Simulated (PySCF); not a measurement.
# C6H10F2: a tour of settings, part 2 of 2

PySCF 2.14.0. Atoms count from 0. The steps go on from the part before.

## 4. NMR shieldings: revPBE/STO-3G

The job: settings as JSON, then the geometry in Å.

```
{"job": {"kind": "nmr", "xc": "revPBE", "basis": "STO-3G", "pop": false, "scf": {"aux": "def2-qzvpp-jkfit"}}, "charge": 0, "multiplicity": 1}
C     -1.672964    -0.774874    -0.687405
C     -1.086607    -0.053998     0.529613
C      0.193806     0.647123     0.169821
C      0.056013     2.096515    -0.172090
C      1.377508     0.043737     0.114292
C      1.632291    -1.395409     0.416367
F      1.531827    -2.170189    -0.706199
F      2.901968    -1.570552     0.863419
H     -1.897852    -0.065002    -1.479867
H     -2.591782    -1.288194    -0.414576
H     -0.967604    -1.505299    -1.074344
H     -1.809005     0.678523     0.894633
H     -0.915499    -0.781796     1.325088
H     -0.279104     2.651702     0.703424
H     -0.693933     2.225823    -0.950527
H      0.996332     2.518433    -0.514718
H      2.260676     0.584347    -0.193996
H      0.955169    -1.834572     1.165409
```

Method: GIAO revPBE/STO-3G NMR shielding, non-relativistic, gas phase.

Output:

```text
final grid: 144176 points
cycle   1  E = -428.3683310063  dE =  8.311e-01  |g| = 5.568e-01  |ddm| = 5.293e+00
cycle   2  E = -428.2636141572  dE =  1.047e-01  |g| = 8.408e-01  |ddm| = 1.892e+00
cycle   3  E = -428.4716509153  dE = -2.080e-01  |g| = 9.508e-02  |ddm| = 1.148e+00
cycle   4  E = -428.4736569695  dE = -2.006e-03  |g| = 5.643e-02  |ddm| = 1.894e-01
cycle   5  E = -428.4745892548  dE = -9.323e-04  |g| = 1.895e-02  |ddm| = 9.193e-02
cycle   6  E = -428.4747017304  dE = -1.125e-04  |g| = 2.618e-03  |ddm| = 2.647e-02
cycle   7  E = -428.4747041529  dE = -2.422e-06  |g| = 7.705e-04  |ddm| = 5.337e-03
cycle   8  E = -428.4747043788  dE = -2.259e-07  |g| = 9.043e-05  |ddm| = 1.399e-03
cycle   9  E = -428.4747043823  dE = -3.469e-09  |g| = 1.759e-05  |ddm| = 1.867e-04
cycle  10  E = -428.4747043824  dE = -1.019e-10  |g| = 4.881e-06  |ddm| = 3.230e-05
converged SCF energy = -428.4747043824

GIAO shielding tensors (ppm)
atom      isotropic    diamagn.    paramagn.     s11        s22        s33       span
  0 C      211.259     244.852     -33.593    201.050    207.675    225.051     24.001
  1 C      202.336     245.752     -43.416    190.010    205.229    211.770     21.760
  2 C      118.933     253.411    -134.479     44.032    109.229    203.537    159.505
  3 C      204.666     245.326     -40.660    190.447    199.347    224.203     33.757
  4 C      131.976     254.763    -122.787     59.059    141.922    194.947    135.888
  5 C      144.836     252.420    -107.584    103.045    154.737    176.725     73.680
  6 F      374.862     454.035     -79.173    326.547    365.834    432.206    105.658
  7 F      387.225     450.809     -63.584    330.536    390.586    440.553    110.016
  8 H       32.335      31.626       0.709     26.984     30.659     39.361     12.377
  9 H       32.074      30.014       2.060     27.254     28.234     40.735     13.482
 10 H       32.322      32.271       0.051     26.065     32.234     38.668     12.604
 11 H       31.657      32.401      -0.744     26.409     30.104     38.459     12.050
 12 H       31.249      33.368      -2.119     26.754     29.671     37.322     10.568
 13 H       31.562      30.486       1.076     26.877     29.180     38.629     11.752
 14 H       31.457      31.394       0.063     26.261     30.521     37.589     11.328
 15 H       31.414      31.116       0.298     26.039     29.889     38.313     12.274
 16 H       27.915      33.281      -5.366     24.341     28.356     31.047      6.706
 17 H       29.034      32.560      -3.526     24.705     30.228     32.169      7.465
```

Wall time 12 s (1 thread of Intel Xeon Platinum 8488C, shared host); peak memory 0.39 GiB.

Shifts follow as δ = σ(reference) − σ, with reference shieldings (ppm) from runs at the same level and on the same kind of geometry: 1H TMS 33.04, 13C TMS 230.7, 19F CFCl3 256.9. The references are single molecules in the gas phase, so shifts against H2O, NH3, PH3, H3PO4 or CFCl3 are not on the usual liquid scales and can be off by tens of ppm. Atoms listed in one row are averaged.

```csv
atoms,environment,σ (ppm),δ (ppm)
C2,fully substituted alkene carbon,118.9,111.7
C4,alkene CH,132.0,98.7
C5,allylic sp3 CH bonded to 2 F,144.8,85.8
C1,allylic sp3 CH2,202.3,28.3
C3,allylic methyl carbon,204.7,26.0
C0,methyl carbon,211.3,19.4
H16,hydrogen on an alkene CH,27.91,5.12
H17,hydrogen on an allylic sp3 CH bonded to 2 F,29.03,4.01
"H11, H12",hydrogen on an allylic sp3 CH2,31.45,1.59
"H13, H14, H15",hydrogen on an allylic methyl carbon,31.48,1.56
"H8, H9, H10",hydrogen on a methyl carbon,32.24,0.80
"F6, F7",fluorine of a CF2 group,381.0,-124.1
```

The fields below are evaluated on a grid from the run's orbitals.

Frontier orbitals at revPBE/STO-3G, with the share of their density that lies nearest to each atom:

```csv
orbital,energy (eV),lies on
HOMO,-2.77,F6 45 %; F7 34 %; H17 10 %
LUMO,2.05,"C2, C4 about 38 % each"
```

ELF in a plane through or near 6 of the atoms.

Ten even steps from ' ' (0.00) to '@' (1.00):
```
                                                        
                                                        
                                                        
                              ::..                      
                    ::..    --##**::..                  
                  **%%%%..  ::####++++--                
          ....    ==%%%%==....++----##==..              
        --##%%**  --**++******%%==--**==..              
        ++%%==##--****::++**..++##++==--..              
        ++%%####::--%%****++..++==                      
          ....++..--**::  --####++--..                  
              ::++**==    ::****##--..                  
                ..::..    ..**@@%%==                    
                          ..==******::                  
                          ..==%%@@@@%%::                
                            ==@@@@@@@@==                
                            ..%%@@@@**                  
                                ::..                    
                                                        
                                                        
```
The map spans 11.8 Å across and 10.5 Å up, centred on the molecule. Atoms in the plane (x, y in Å): C2 (0.2, 0.6), C3 (1.3, 1.6), C4 (-1.0, 0.9), C5 (-2.2, 0.0), F7 (-3.3, 0.7), H9 (1.2, -2.7).

log10 of the density (e/Å³) in the same plane.

Ten even steps from ' ' (-4.0) to '@' (1.2):
```
                                                        
                                                        
                            ....::....                  
                    ........::------::..                
                ..::--------==++++++==--::..            
              ..--==++++====++**####**++==::            
        --==++====++**********##%%%%##**==--..          
      --++##%%##****##%%######%%%%%%##**++--..          
      ==**@@@@%%######@@%%%%@@%%####**++==--..          
      --**%%@@%%%%%%%%######%%%%##++++==--::            
      ..==++**##%%%%##******######**++==::..            
        ..--++**####**++++**##%%##**++==::..            
          ::==++++++++====**##%%##**++==::..            
            ::----------==++########++==::              
                ......::==++**######++==::              
                      ..::--++**##**++--::              
                        ..::--======--::..              
                          ..::::--::::..                
                                                        
                                                        
```
The map spans 11.8 Å across and 10.5 Å up, centred on the molecule. Atoms in the plane (x, y in Å): C2 (0.2, 0.6), C3 (1.3, 1.6), C4 (-1.0, 0.9), C5 (-2.2, 0.0), F7 (-3.3, 0.7), H9 (1.2, -2.7).

On the surface of density 0.002 e/bohr³ the electrostatic potential runs from -0.58 V near F6 to 0.67 V near H12.

## 5. Shielding tensors: wB97X/STO-3G

Same as in step 4 but for these lines:

```diff
@@ -1,2 +1,2 @@
-{"job": {"kind": "nmr", "xc": "revPBE", "basis": "STO-3G", "pop": false, "scf": {"aux": "def2-qzvpp-jkfit"}}, "charge": 0, "multiplicity": 1}
+{"job": {"kind": "nmr", "xc": "wB97X", "basis": "STO-3G", "pop": false, "scf": {"level_shift": 0.3}, "grid": 4}, "charge": 0, "multiplicity": 1}
 C     -1.672964    -0.774874    -0.687405
```

Method: GIAO wB97X/STO-3G NMR shielding, non-relativistic, gas phase.

Output:

```text
final grid: 386400 points
cycle   1  E = -428.3688368627  dE =  1.389e+00  |g| = 6.747e-01  |ddm| = 5.156e+00
cycle   2  E = -428.5418482141  dE = -1.730e-01  |g| = 1.715e-01  |ddm| = 1.112e+00
cycle   3  E = -428.5509045367  dE = -9.056e-03  |g| = 4.688e-02  |ddm| = 1.940e-01
cycle   4  E = -428.5519730219  dE = -1.068e-03  |g| = 1.372e-02  |ddm| = 8.253e-02
cycle   5  E = -428.5521045484  dE = -1.315e-04  |g| = 5.667e-03  |ddm| = 2.911e-02
cycle   6  E = -428.5521269729  dE = -2.242e-05  |g| = 2.101e-03  |ddm| = 1.215e-02
cycle   7  E = -428.5521312139  dE = -4.241e-06  |g| = 8.159e-04  |ddm| = 5.322e-03
cycle   8  E = -428.5521318843  dE = -6.703e-07  |g| = 3.205e-04  |ddm| = 2.183e-03
cycle   9  E = -428.5521319859  dE = -1.016e-07  |g| = 1.325e-04  |ddm| = 8.254e-04
cycle  10  E = -428.5521320018  dE = -1.592e-08  |g| = 5.578e-05  |ddm| = 3.174e-04
cycle  11  E = -428.5521320044  dE = -2.586e-09  |g| = 2.291e-05  |ddm| = 1.274e-04
cycle  12  E = -428.5521320048  dE = -4.006e-10  |g| = 9.184e-06  |ddm| = 4.910e-05
level shift removed, Fock matrix diagonalised once more
converged SCF energy = -428.5521320048

GIAO shielding tensors (ppm)
atom      isotropic    diamagn.    paramagn.     s11        s22        s33       span
  0 C      217.733     244.796     -27.063    207.704    214.620    230.875     23.171
  1 C      209.324     245.645     -36.321    197.921    211.298    218.753     20.832
  2 C      119.174     253.305    -134.131     31.654    115.697    210.170    178.516
  3 C      211.362     245.109     -33.746    197.407    206.423    230.257     32.850
  4 C      134.666     254.622    -119.956     52.233    150.541    201.224    148.991
  5 C      151.940     251.646     -99.706    115.722    159.320    180.778     65.056
  6 F      408.819     454.395     -45.576    373.910    394.318    458.230     84.320
  7 F      418.562     451.194     -32.633    379.024    413.068    463.593     84.569
  8 H       32.456      31.719       0.737     26.854     30.671     39.844     12.990
  9 H       32.177      30.071       2.105     27.142     28.170     41.218     14.075
 10 H       32.433      32.364       0.069     25.968     32.248     39.083     13.115
 11 H       31.791      32.533      -0.742     26.325     30.044     39.004     12.679
 12 H       31.425      33.557      -2.132     26.748     29.731     37.795     11.046
 13 H       31.670      30.555       1.115     26.786     29.167     39.056     12.270
 14 H       31.582      31.464       0.117     26.160     30.550     38.035     11.875
 15 H       31.436      31.133       0.303     25.802     29.854     38.652     12.851
 16 H       27.822      33.309      -5.487     24.015     28.199     31.251      7.236
 17 H       29.434      32.605      -3.171     25.028     30.599     32.676      7.649
```

Run time: 18 s. Hardware: 1 thread of Intel Xeon Platinum 8488C, shared host; peak memory 0.54 GiB.

This run: δ C2 119.0, C4 103.5, C5 86.2, C1 28.8, H16 5.35, H17 3.73 ppm.

## 6. Shielding tensors: PBE0/MINI

Same as in step 5 but for these lines:

```diff
@@ -1,2 +1,2 @@
-{"job": {"kind": "nmr", "xc": "wB97X", "basis": "STO-3G", "pop": false, "scf": {"level_shift": 0.3}, "grid": 4}, "charge": 0, "multiplicity": 1}
+{"job": {"kind": "nmr", "xc": "PBE0", "basis": "MINI", "pop": false, "scf": {"max_cycle": 3}}, "charge": 0, "multiplicity": 1}
 C     -1.672964    -0.774874    -0.687405
```

With the program's defaults for keys left out, this is: GIAO PBE0/MINI NMR shielding, non-relativistic, gas phase.

Output:

```text
final grid: 144176 points
cycle   1  E = -430.5073278828  dE =  1.237e+00  |g| = 5.182e-01  |ddm| = 6.151e+00
cycle   2  E = -430.5319758806  dE = -2.465e-02  |g| = 4.858e-01  |ddm| = 1.588e+00
cycle   3  E = -430.6050642230  dE = -7.309e-02  |g| = 2.573e-02  |ddm| = 7.398e-01
SCF not converged, last energy = -430.6050642230
```

It took 1.5 s on 1 thread of Intel Xeon Platinum 8488C, shared host; peak memory 0.46 GiB.

Diagnosis: The cap of 3 cycles ended the SCF at a gradient of 2.6e-02. The remedy is to raise the cap. Numbers printed on the way are no properties of the molecule.

## 7. Comparing the runs: NMR shifts

Shifts (ppm) of some atoms, chosen among heavy atoms and hydrogens apart, means over like atoms, with basis size and wall time:

```csv
run,C2,C4,C3,C0,H16,H17,F6,functions,time
revPBE/STO-3G,111.7,98.7,26.0,19.4,5.12,4.01,-124.1,50,12 s
wB97X/STO-3G,119.0,103.5,26.8,20.4,5.35,3.73,-103.0,50,18 s
```

## 8. Summary of results

This closing draws on all 2 parts.

| quantity | value |
| --- | --- |
| largest coupling of the table (wB97X-D/pcseg-1) | 2J(F,F) F6–F7, 359.5 Hz |
| 13C shifts against TMS (revPBE/STO-3G) | 111.7, 98.7, 85.8, 28.3, 26.0, 19.4 ppm |
| 1H shifts against TMS (revPBE/STO-3G, means over atoms taken as alike) | 5.12, 4.01, 1.59, 1.56, 0.80 ppm |
| 19F shifts against CFCl3 (revPBE/STO-3G, means over atoms taken as alike) | -124.1 ppm |
| potential on the surface of density 0.002 e/bohr³, 1st and 99th percentile | -0.58 V and 0.67 V |
| range of the shift of F6 (with its like atoms) | -124.1 to -103.0 ppm |
| property runs in this session | 5, of which 1 failed and 3 gave unsound results |

In words: A minimal basis gives no usable values, so read them as a test of settings alone. Of the pairs tabulated at wB97X-D/pcseg-1, F6–F7 couples most strongly (359.5 Hz; Fermi contact 147.4 Hz). Couplings across rotatable bonds belong to this one conformer; where others are populated, the observed values are averages. Density functionals describe couplings to fluorine poorly, F–F couplings above all, so those rows are rough. At revPBE/STO-3G: Shielding is most anisotropic at C2 (span 160 ppm, paramagnetic term -134 ppm). Across the 2 runs the shift of F6 (with its like atoms) moves most, between -124.1 (revPBE/STO-3G) and -103.0 ppm (wB97X/STO-3G). Couplings from bases without tight functions are rough.
